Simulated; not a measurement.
This was printed by a script on the DFT code, driven from Python, for a ladder of methods at one geometry of CHAlOSe, SMILES [Se]=[C]1[O][AlH]1. What did the script look like? Use (for the species named): MP2, def2-SVP basis, multiplicity 1. The script varies method: mp2, ccsd, ccsd_t.

```xyz
5

Se   -2.0280   -1.3043    0.6076
C    -0.4910   -0.6326    0.2398
O     0.9315   -0.9717    0.1928
Al    0.6668    0.6918   -0.2832
H     0.9706    2.1431   -0.7985
```

```console
$ python chalose.py
Hartree-Fock reference -2754.526493 Ha
mp2      total -2755.135823 Ha  correlation  -16.5807 eV  (94.9 % of the last)
ccsd     total -2755.143170 Ha  correlation  -16.7806 eV  (96.1 % of the last)
ccsd_t   total -2755.168362 Ha  correlation  -17.4661 eV  (100.0 % of the last)
```

One script that gives this output:

`chalose.py`:
```python
'''One geometry of CHAlOSe, method by method.'''

import warnings

import dft as az

GEOMETRY = '''
Se   -2.02800   -1.30430    0.60760
C    -0.49100   -0.63260    0.23980
O     0.93150   -0.97170    0.19280
Al    0.66680    0.69180   -0.28320
H     0.97060    2.14310   -0.79850
'''


def main() -> None:
    warnings.simplefilter('ignore', az.DeckWarning)

    geometry = az.Crystal.molecule()
    for line in GEOMETRY.strip().splitlines():
        symbol, *xyz = line.split()
        geometry = geometry.atom(symbol, [float(v) for v in xyz])

    model = geometry.calculation().basis(gaussian='def2-SVP')

    methods = ['mp2', 'ccsd', 'ccsd_t']
    reports = [model.correlation(m).run(threads=1).report for m in methods]
    print(f'Hartree-Fock reference {reports[0]["reference_energy_ev"] / 27.211386246:.6f} Ha')
    best = reports[-1]['free_energy_ev'] - reports[-1]['reference_energy_ev']
    for method, each in zip(methods, reports):
        gained = each['free_energy_ev'] - each['reference_energy_ev']
        print(f'{method:8s} total {each["free_energy_ev"] / 27.211386246:.6f} Ha  correlation {gained:9.4f} eV  ({100 * gained / best:.1f} % of the last)')


if __name__ == '__main__':
    main()
```

Caveats:
- Total energies depend on the basis set; only differences at equal settings carry meaning.
- The geometry is a force-field or estimated start, not a minimum of this method, and the basis set is short of its limit. A lower total doesn't mark the better method: functionals have no common bound, and MP2 and coupled cluster aren't variational.
- Inner cores stay frozen; a filled d shell under the valence of the heavier atoms is correlated with it.
- Timing: 16 s on 1 thread of Arm Neoverse V1, on a shared host, peak memory 0.29 GiB.
